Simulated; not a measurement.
# Sn3PN: the cost of one run

Method: DFT PBE, scalar-relativistic, plane waves, PAW.

### 1 The structure to begin with

Symmetry: Pm-3m, No. 221, cubic system. The conventional cell has a = 4.725 Å, b = 4.725 Å, c = 4.725 Å, α = 90.00°, β = 90.00°, γ = 90.00°. Sn (site symmetry 4/mmm) has 2 P at 2.36 Å and 8 Sn at 3.34 Å and 4 N at 3.34 Å in its first shell of neighbours. P (site symmetry m-3m) is surrounded by 6 Sn at 2.36 Å. Around N (site symmetry m-3m) lie 12 Sn at 3.34 Å.

Structure file:

```xyz
5
Lattice="4.7249 0.0000 0.0000 0.0000 4.7249 0.0000 0.0000 0.0000 4.7249" Properties=species:S:1:pos:R:3 pbc="T T T"
Sn    2.3625    0.0000    2.3625
Sn    0.0000    2.3625    2.3625
Sn    2.3625    2.3625    0.0000
P     2.3625    2.3625    2.3625
N     0.0000    0.0000    0.0000
```

A structure generator made this guess: species swapped into a database cell of CsTlF3 (Pm-3m, No. 221), with N on the Cs sites, P on the Tl sites and Sn on the F sites. Lengths come from tabulated atomic sizes and are only a guess.

### 2 A first look at the guess

input.yaml reads:

```yaml
crystal:
  lattice:
    - [4.72492292, 0.0, 0.0]
    - [0.0, 4.72492292, 0.0]
    - [0.0, 0.0, 4.72492292]
  atoms:
    - { symbol: Sn, position: [0.5, 0.0, 0.5] }
    - { symbol: Sn, position: [0.0, 0.5, 0.5] }
    - { symbol: Sn, position: [0.5, 0.5, 0.0] }
    - { symbol: P, position: [0.5, 0.5, 0.5] }
    - { symbol: "N", position: [0.0, 0.0, 0.0] }
basis:
  ecutwfc: 420
kpoints:
  mp_grid: { grid: [4, 4, 4] }
hamiltonian:
  xc: pbe
scf:
  occupations: { method: gaussian, width: 0.1 }
  lower_state_search: "off"
output:
  forces: true
  stress: true
  eigenvalues: true
```

On the command line:

```console
$ dft run input.yaml --threads 1 --pin off --max-ram 2560MiB --backend cpu --events-out ev --progress --plain --runs-dir out
```

**Question.** How long does this run take on 1 thread of Arm Neoverse V1, shared host, and how much memory does it need?

About 2.2 s, with a peak of 0.34 GiB.
